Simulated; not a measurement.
**AcAgS2 (NaFeO2 type): other levels of theory at one geometry**

Aim: keep the cell of AcAgS2 (NaFeO2 type) fixed and change the level of theory, to see how the gap and the pressure move. The start comes from a prototype table, not from a measured structure.

Computed with an electronic-structure code (DFT at several levels, plane waves, PAW, unless a step's input says otherwise).

2 further runs of the same task are left out: 2 that didn't finish.

### Step 1. The starting structure

It takes space group R-3m (No. 166, trigonal). Conventional cell: a = 4.410 Å, b = 4.410 Å, c = 17.704 Å, α = 90.00°, β = 90.00°, γ = 120.00°. Around Ag (site symmetry -3m) lie 6 S at 2.91 Å. Around Ac (site symmetry -3m) lie 6 S at 2.98 Å. Around S (site symmetry 3m) lie 3 Ag at 2.91 Å and 3 Ac at 2.98 Å.

Structure file:

```cif
data_structure
_symmetry_space_group_name_H-M 'P 1'
_symmetry_Int_Tables_number 1
_cell_length_a 6.4272
_cell_length_b 6.4272
_cell_length_c 6.4272
_cell_angle_alpha 40.131
_cell_angle_beta 40.131
_cell_angle_gamma 40.131
_cell_volume 99.41
loop_
_atom_site_label
_atom_site_type_symbol
_atom_site_fract_x
_atom_site_fract_y
_atom_site_fract_z
_atom_site_occupancy
Ag1 Ag 0.50000 0.50000 0.50000 1
Ac1 Ac 0.00000 0.00000 0.00000 1
S1 S 0.24571 0.24571 0.24571 1
S2 S 0.75429 0.75429 0.75429 1
```

This cell comes from an earlier session at PBE: 24.851 Å³/atom at -0.02 GPa, on a 6×6×6 mesh, mesh gap 1.86 eV.

Levels to run: PBE+SOC; r²SCAN; PBEsol; LDA. Hardware: 2 threads of Arm Neoverse V1, shared host.

### Step 2. PBE+SOC

Input file input.yaml:

```yaml
crystal:
  lattice:
    - [2.205145959, 1.273141613, 5.9012890959]
    - [-2.205145959, 1.273141613, 5.9012890959]
    - [0.0, -2.546283226, 5.9012890959]
  atoms:
    - { symbol: Ag, position: [0.5, 0.5, 0.5] }
    - { symbol: Ac, position: [0.0, 0.0, 0.0] }
    - { symbol: S, position: [0.2457065537, 0.2457065537, 0.2457065537] }
    - { symbol: S, position: [0.7542934463, 0.7542934463, 0.7542934463] }
basis:
  ecutwfc: 600
  ecutrho_ratio: 5
kpoints:
  mp_grid: { grid: [6, 6, 6] }
hamiltonian:
  xc: pbe
scf:
  occupations: { method: gaussian, width: 0.05 }
output:
  forces: true
  stress: true
  eigenvalues: true
  populations: true
  hubbard: { sites: [{ species: Ac, l: f }] }
  dos: { projected: true, de: 0.02 }
  write_density: true
  write_potential: true
  elf: true
  volumetric_format: npy
magnetization:
  noncollinear: true
  spin_orbit: true
```

Command:

```sh
$ dft run input.yaml --threads 2 --pin off --max-ram 3072MiB --backend cpu --events-out ev --progress --plain --runs-dir out
```

Output:

```text
Warning: RAYON_NUM_THREADS=2 ignored (pool sized by the plan → 2); use --threads N
basis.fft_grid_basis auto: the FFT boxes are laid along the combinations [[1, -1, 0], [0, 1, 0], [0, -1, 1]] of the cell's own vectors, 4.410, 6.427 and 4.410 Å long. The dense box has 40×60×40 points. Along the cell's own vectors, as sized, it would have 60×60×60, 2.25 times as many. Of the 12 symmetry operations that the crystal satisfies within crystal.symmetry.tolerance (time reversal apart; of a slab, those that keep its plane) the dense box along the cell's own vectors carries 12, and the one as laid loses 8 of those. basis.fft_grid_basis: typed keeps the cell's own vectors: state it where this run's energies or levels are differenced outside the engine with another run's, or held beside a run that keeps those vectors. Those combinations have planes normal to reciprocal vector 3, as the cell's own vectors have. Each planar average written beside output.write_density, output.write_potential has a row for each plane of the box: 40. The volumetric files lie along those combinations, not along the cell's own vectors: a cube or XSF file states them, and fields.json those of NumPy files.
Ac: projections on atomic orbitals take those of the free atom [Xe 4f14] 5d10 5f0 6s2 6p6 6d1 7s2, of charge +0.00 (hamiltonian.pseudopotentials.projection_atoms); the dataset's partial waves leave at most 3.5e-5 of an orbital's norm unspanned inside its sphere
Engine: dft, aarch64-unknown-linux-gnu
Pseudopotentials: kind: paw_fr
Pseudopotential: Ag, paw_fr, valence charge 19, recommended cutoff 420 eV (normal), Ag.paw#standard-fr
Pseudopotential: Ac, paw, valence charge 21, recommended cutoff 590 eV (normal), Ac.paw
Pseudopotential: S, paw_fr, valence charge 6, recommended cutoff 420 eV (normal), S.paw#standard-fr
Functional definition: PBE
  parameter kappa = 0.804
  parameter beta = 0.06672455060314922
  exchange = pbe_x(kappa = kappa, mu = beta*pi^2/3)
  correlation = pbe_c(beta = beta)
non-collinear run that drives no moment, with spin-orbit: no starting moment large enough to seed its density (crystal.atoms[].spin), no starting occupations that ask for one, no magnetisation constraint and no magnetic field, so the semilocal B_xc is pinned to zero
Crystal: 4 atoms, lattice volume = 99.406 Å³
Basis set: ecut = 600 eV, 3329 PW (Γ), FFT grids on a1−a2, a2, −a2+a3, exchange–correlation on 80×120×80 points (8 copies of the dense FFT grid, shifted against one another)
Bands: 64, of which v1, the nominal top of the filled ones, is band 52 counted from 1 (51 counted from 0)
Symmetry: 12 space group operations + 12 with time reversal
Magnetic group: BNS 166.98 (UNI 1328), of the structure as read, at distance tolerance 4.6e-5 Å
k-points: 32 of 216
Projection manifold: j_resolved (fully-relativistic pseudo-atomic orbitals)
Non-local potential: Ag, projectors of the file, l = 0: 3, l = 1: 4, l = 2: 4, l = 3: 2
Non-local potential: Ac, projectors of the file, resolved by j, some branches' replaced by their own, l = 0: 3, l = 1: 6, l = 2: 6, l = 3: 6
Non-local potential: S, projectors of the file, l = 0: 2, l = 1: 4, l = 2: 4
PAW form: soft (Blöchl's): semilocal exchange-correlation on the pseudo side does not see the compensation charge
PAW one-centre angular grid: Ag, 590 points (default); XC on 96 Gauss nodes
PAW one-centre angular grid: Ac, 590 points (default); XC on 96 Gauss nodes
PAW one-centre angular grid: S, 110 points (default); XC on 64 Gauss nodes
Initial density: superposition of atomic densities (chi_scale 0.1, normalization cell, long waves kept (reshape's long-wave potential 0.02 eV rms))
Initial wavefunctions: pseudopotential atomic-orbital guess
Functional: x = pbe(κ = 0.804, μ = 0.2195149727645171), c = pbe(β = 0.06672455060314922)
SCF iter   1: F=—  HF=-25445.738314 eV  |F-HF|=—  |Δ(HF+E_count)|=         —  Δρ=7.91e-2  dr2=1.79e1  dr2_m=0.00e0 (ungated)  ethr=3.10e-3  |M|=0.00e0 ∫|m|=0.00e0 μB  |m|>n=0.0e0 m-floor=0.0e0 τ_xc=0.0e0  β_m=0.30  ⟨swp⟩=16.6  Hψ=7127  notcnv=0  defer=14
preconditioner: auto → Resta (q_TF=auto, 2.449 Å⁻¹)  ε∞=8.4  [insulator: Δε(μ)=0.631 eV  Ē_g=7.507 eV  σ=0.050 eV  W_gap=1.00  n_scr=28 (ndim 8)  ℏωp=20.4 eV  f_vac=0.000  D(μ)=0.00/eV (n_scr^D=0)  ε∞_Penn≈8.4]
spin=Noncollinear: Resta preconditioning applied to the charge; magnetization (m_x, m_y, m_z) channels mix plain (no charge-response kernel on spin).
SCF iter   2: F=—  HF=-25443.437509 eV  |F-HF|=—  |Δ(HF+E_count)|=    2.30e0  Δρ=3.02e-2  dr2=3.96e0  dr2_m=0.00e0 (ungated)  ethr=3.10e-3  |M|=0.00e0 ∫|m|=0.00e0 μB  |m|>n=0.0e0 m-floor=0.0e0 τ_xc=0.0e0  β_m=0.38  ⟨swp⟩=4.2  Hψ=2104  notcnv=0  defer=178
SCF iter   3: F=—  HF=-25442.677323 eV  |F-HF|=—  |Δ(HF+E_count)|=   7.60e-1  Δρ=1.58e-2  dr2=9.92e-1  dr2_m=0.00e0 (ungated)  ethr=3.10e-3  |M|=0.00e0 ∫|m|=0.00e0 μB  |m|>n=0.0e0 m-floor=0.0e0 τ_xc=0.0e0  β_m=0.50  ⟨swp⟩=4.2  Hψ=1752  notcnv=0  defer=168
SCF iter   4: F=—  HF=-25442.411364 eV  |F-HF|=—  |Δ(HF+E_count)|=   2.66e-1  Δρ=5.32e-3  dr2=3.68e-2  dr2_m=0.00e0 (ungated)  ethr=1.91e-3  |M|=0.00e0 ∫|m|=0.00e0 μB  |m|>n=0.0e0 m-floor=0.0e0 τ_xc=0.0e0  β_m=0.69  ⟨swp⟩=4.6  Hψ=1607  notcnv=0  defer=168
SCF iter   5: F=—  HF=-25442.410757 eV  |F-HF|=—  |Δ(HF+E_count)|=   6.07e-4  Δρ=1.77e-3  dr2=4.74e-3  dr2_m=0.00e0 (ungated)  ethr=7.08e-5  |M|=0.00e0 ∫|m|=0.00e0 μB  |m|>n=0.0e0 m-floor=0.0e0 τ_xc=0.0e0  β_m=0.77  ⟨swp⟩=3.6  Hψ=1923  notcnv=0  defer=168
SCF iter   6: F=—  HF=-25442.411371 eV  |F-HF|=—  |Δ(HF+E_count)|=   6.15e-4  Δρ=5.22e-4  dr2=4.22e-4  dr2_m=0.00e0 (ungated)  ethr=9.12e-6  |M|=0.00e0 ∫|m|=0.00e0 μB  |m|>n=0.0e0 m-floor=0.0e0 τ_xc=0.0e0  β_m=0.89  ⟨swp⟩=2.1  Hψ=1289  notcnv=0  defer=168
SCF iter   7: F=—  HF=-25442.411568 eV  |F-HF|=—  |Δ(HF+E_count)|=   1.96e-4  Δρ=1.01e-4  dr2=1.43e-5  dr2_m=0.00e0 (ungated)  ethr=8.12e-7  |M|=0.00e0 ∫|m|=0.00e0 μB  |m|>n=0.0e0 m-floor=0.0e0 τ_xc=0.0e0  β_m=0.94  ⟨swp⟩=2.0  Hψ=1352  notcnv=0  defer=168
SCF iter   8: F=—  HF=-25442.411576 eV  |F-HF|=—  |Δ(HF+E_count)|=   8.32e-6  Δρ=2.41e-5  dr2=6.47e-7  dr2_m=0.00e0 (ungated)  ethr=2.74e-8  |M|=0.00e0 ∫|m|=0.00e0 μB  |m|>n=0.0e0 m-floor=0.0e0 τ_xc=0.0e0  β_m=0.97  ⟨swp⟩=2.0  Hψ=1421  notcnv=0  defer=168
SCF iter   9: F=-25442.411576 eV  HF=-25442.411576 eV  |F-HF|=2.84e-8  |Δ(HF+E_count)|=   2.41e-7  Δρ=5.90e-6  dr2=6.47e-8  dr2_m=0.00e0 (ungated)  ethr=1.92e-10  |M|=0.00e0 ∫|m|=0.00e0 μB  |m|>n=0.0e0 m-floor=0.0e0 τ_xc=0.0e0  ⟨swp⟩=23.8  Hψ=10273  notcnv=0
SCF 1 converged in 9 iterations: F = -25442.411576 eV  dr2 = 6.47e-8
SCF converged after 9 iterations
Magnetization: |M| = 0.0000 μB,  M = (+0.0000, +0.0000, +0.0000) μB
Absolute magnetization: 0.0000 μB (∫|m|)
  site 0: m = (+0.0000, +0.0000, +0.0000) μB, |m| = 0.0000 μB  (R = 1.20 Å)
  site 1: m = (+0.0000, +0.0000, +0.0000) μB, |m| = 0.0000 μB  (R = 1.23 Å)
  site 2: m = (+0.0000, +0.0000, +0.0000) μB, |m| = 0.0000 μB  (R = 1.20 Å)
  site 3: m = (+0.0000, +0.0000, +0.0000) μB, |m| = 0.0000 μB  (R = 1.20 Å)
Free energy (F): -25442.411576 eV
Harris-Foulkes:  -25442.411576 eV  (|F-HF|=2.84e-8)
Internal energy: -25442.411576 eV  (E = F + TS)
E sigma→0 (E₀):  -25442.411576 eV
Fermi energy:    10.891346 eV
--- Per-component energies (eV) ---
  E_band       = -960.900244
  E_kinetic    = 1140.691084
  E_local      = -6648.111684  (includes V_loc(G=0)·N_el)
  E_nonlocal   = 771.292385
  E_hartree    = 2636.754892
  E_xc         = -998.244062
  E_vxc        = -633.263600  (∫ρ·V_xc dr)
  E_paw        = -16759.444530  (= ΣΔE_a)
  E_vpaw       = -865.007886  (= ΣTr[D̂ρ^β])
  E_aug_tail   = 0.000649  (compensation charges beyond the density's cutoff)
  E_ewald      = -5585.350311
  E_smearing   = -0.000000  (= −TS)
  E_closure    = 0.000000  (closes the sum)
  Σ components = -25442.411576   (vs F -25442.411576, Δ=0.00e0)
--- Forces (eV/Å), atoms counted from 1 ---
  atom   1  Ag     0.00000000     0.00000000    -0.00000000
  atom   2  Ac     0.00000000     0.00000000     0.00000000
  atom   3  S     -0.00000000     0.00000000     0.00136762
  atom   4  S     -0.00000000    -0.00000000    -0.00136762
  max |Σ_I F_I| component: 9.25e-18 eV/Å
--- Stress (GPa, compression-positive) ---
       -0.181260       0.000000       0.000000
        0.000000      -0.181260      -0.000000
        0.000000      -0.000000      -0.079112
  P = ⅓ Tr σ = -0.1472 GPa (-1.472 kbar)
--- Band table (eV; the first three rows and the last of 32) ---
  k-point 0: bands = ["-80.2076", "-80.2076", "-66.5750", "-66.5750", "-66.5588", "-66.5588", "-60.4133", "-60.4133", "-60.4024", "-60.4024", "-60.3894", "-60.3894", "-47.2538", "-47.2538", "-42.1870", "-42.1870", "-42.1448", "-42.1448", "-23.7821", "-23.7821", "-8.6144", "-8.6144", "-2.8229", "-2.8229", "-1.9215", "-1.9215", "-1.8682", "-1.8682", "-0.0416", "-0.0416", "5.9081", "5.9081", "6.1833", "6.1833", "6.3060", "6.3060", "7.1695", "7.1695", "7.2345", "7.2345", "7.8372", "7.8372", "8.7567", "8.7567", "8.8334", "8.8334", "8.8753", "8.8753", "9.0007", "9.0007", "9.5106", "9.5106", "11.7773", "11.7773", "13.5544", "13.5544", "13.6146", "13.6146", "13.6331", "13.6331", "15.1126", "15.1126", "15.5297", "15.5297"]
  k-point 1: bands = ["-80.2076", "-80.2076", "-66.5750", "-66.5750", "-66.5588", "-66.5588", "-60.4133", "-60.4133", "-60.4024", "-60.4024", "-60.3894", "-60.3894", "-47.2538", "-47.2538", "-42.1871", "-42.1871", "-42.1449", "-42.1449", "-23.7767", "-23.7767", "-8.6376", "-8.6376", "-2.8729", "-2.8729", "-2.3738", "-2.3738", "-1.2519", "-1.2519", "-0.2600", "-0.2600", "6.1461", "6.1461", "6.3295", "6.3295", "6.5919", "6.5919", "7.0765", "7.0765", "7.1927", "7.1927", "7.6410", "7.6410", "8.1129", "8.1129", "8.4530", "8.4530", "8.7188", "8.7188", "9.2876", "9.2876", "9.7370", "9.7370", "12.5677", "12.5677", "13.0489", "13.0489", "13.7775", "13.7775", "14.2067", "14.2067", "15.1060", "15.1060", "15.4016", "15.4016"]
  k-point 2: bands = ["-80.2076", "-80.2076", "-66.5750", "-66.5750", "-66.5588", "-66.5588", "-60.4133", "-60.4133", "-60.4024", "-60.4024", "-60.3894", "-60.3894", "-47.2539", "-47.2539", "-42.1871", "-42.1871", "-42.1450", "-42.1450", "-23.7660", "-23.7660", "-8.6851", "-8.6851", "-3.0906", "-3.0906", "-2.3662", "-2.3662", "-1.1646", "-1.1646", "-0.2658", "-0.2658", "6.4924", "6.4924", "6.5294", "6.5294", "6.6299", "6.6299", "7.0461", "7.0461", "7.2324", "7.2324", "7.4966", "7.4966", "7.9223", "7.9223", "8.0158", "8.0158", "8.3489", "8.3489", "9.3959", "9.3959", "9.7316", "9.7316", "12.7299", "12.7299", "13.2151", "13.2151", "14.4680", "14.4680", "14.6637", "14.6637", "15.8506", "15.8506", "15.9585", "15.9585"]
  k-point 31: bands = ["-80.2076", "-80.2076", "-66.5750", "-66.5750", "-66.5588", "-66.5588", "-60.4133", "-60.4133", "-60.4024", "-60.4024", "-60.3894", "-60.3894", "-47.2538", "-47.2538", "-42.1870", "-42.1870", "-42.1448", "-42.1448", "-23.7819", "-23.7819", "-8.6195", "-8.6195", "-3.0304", "-3.0304", "-1.9255", "-1.9255", "-1.4023", "-1.4023", "-0.3182", "-0.3182", "6.4248", "6.4248", "6.4960", "6.4960", "6.7390", "6.7390", "7.2939", "7.2939", "7.3099", "7.3099", "7.7364", "7.7364", "7.7454", "7.7454", "7.8800", "7.8800", "7.9039", "7.9039", "9.8234", "9.8234", "9.8834", "9.8834", "12.6905", "12.6905", "13.2696", "13.2696", "13.3082", "13.3082", "13.6158", "13.6158", "15.0522", "15.0522", "15.4217", "15.4217"]
--- Löwdin populations: 4 sites ---
  site symbol       q [e]
     0     Ag     18.3696
     1     Ac     20.8380
     2      S      6.3353
     3      S      6.3353
  spilling = 0.002343 (of n_electrons = 52.000000)
--- Occupation matrices: 1 shell (Löwdin-built; ε = 2.00e-2, provisional) ---
  Ac1 f_5F: site group D3d (-3m)
  Ac1 f_5F spinor Tr n = 0.5603  λ = 0.012 0.012 0.032 0.032 0.033 0.033 0.035 0.035 0.052 0.052 0.053 0.053 0.062 0.062  [2× z3 0.61 (A2u 0.99) E1/2u(1.00) | 12× z(x2-y2) 0.17 (T1u 0.50) E1/2u(0.67)]
  Tr n, λ and their labels are of the run-group-symmetrised matrices; stabiliser: 24 of 24 elements of G0×{1,Θ} (closed), max defect 1.3e-16 at τ = 4.2e-3
```

It took 72 s on 2 threads of Arm Neoverse V1, shared host; peak memory 1.5 GiB.

Result: volume 24.851 Å³/atom, pressure -0.15 GPa, gap on the mesh 1.77 eV.

States per cell in windows of 1 eV (zero at the valence-band top), total and by projection:

```csv
from,to,total,Ag 4d,S 3p,Ac 6d
-7,-6,0.00,0.00,0.00,0.00
-6,-5,0.00,0.00,0.00,0.00
-5,-4,0.15,0.03,0.07,0.02
-4,-3,6.97,3.90,2.14,0.39
-3,-2,7.18,4.26,2.09,0.48
-2,-1,3.69,0.78,2.26,0.36
-1,0,4.00,0.87,2.54,0.22
0,1,0.00,0.00,0.00,0.00
1,2,0.00,0.00,0.00,0.00
2,3,1.74,0.03,0.26,0.85
3,4,3.75,0.02,0.44,1.70
```

The projection uses the shells of the potentials' files: it has no valence p orbitals on Ag, so such weight is missing from the shares.

The shells' filling, with natural orbitals sorted by occupation:

```csv
shell,channel,electrons,over 0.8,0.2 to 0.8,under 0.2
Ac 5f (atom 2),both spins,0.56,0,0,14
```

Axes a, b and c in the maps are those of this run's conventional cell (a, b, c = 4.410, 4.410, 17.704 Å).

Density in a lattice plane of the grid's cell (edges 4.41 and 17.70 Å, at 0.000 of the third edge), which holds Ag and Ac and S.

Ten even steps from ' ' (0.03 e/Å³) to '@' (46.53 e/Å³):
```
            
            
            
            
            
            
            
            
            
==          
            
            
            
            
            
            
            
            
            
@@          
```
Columns run along the first of these edges and rows up along the second, over one cell in 6 and 20 even steps from the bottom left corner. Atoms in the plane (fractional): Ag at (0.00, 0.50), Ac at (0.00, 0.00), S at (0.00, 0.25), S at (0.00, 0.75).

ELF in the same plane.

Ten even steps from '0' (0.00) to '9' (0.87):
```
862626
004640
201110
981118
094049
981218
201310
013431
422622
951015
422622
013431
201310
981218
094049
981118
201110
004640
862626
071017
```
Columns run along the first of these edges and rows up along the second, over one cell in 6 and 20 even steps from the bottom left corner. Atoms in the plane (fractional): Ag at (0.00, 0.50), Ac at (0.00, 0.00), S at (0.00, 0.25), S at (0.00, 0.75).

Both are smooth fields of the valence electrons: close to the nuclei they are not physical.

The highest ELF values outside the cores: 0.88 in the shell around S, 0.8 Å from S.

[end of part 1 of 2]
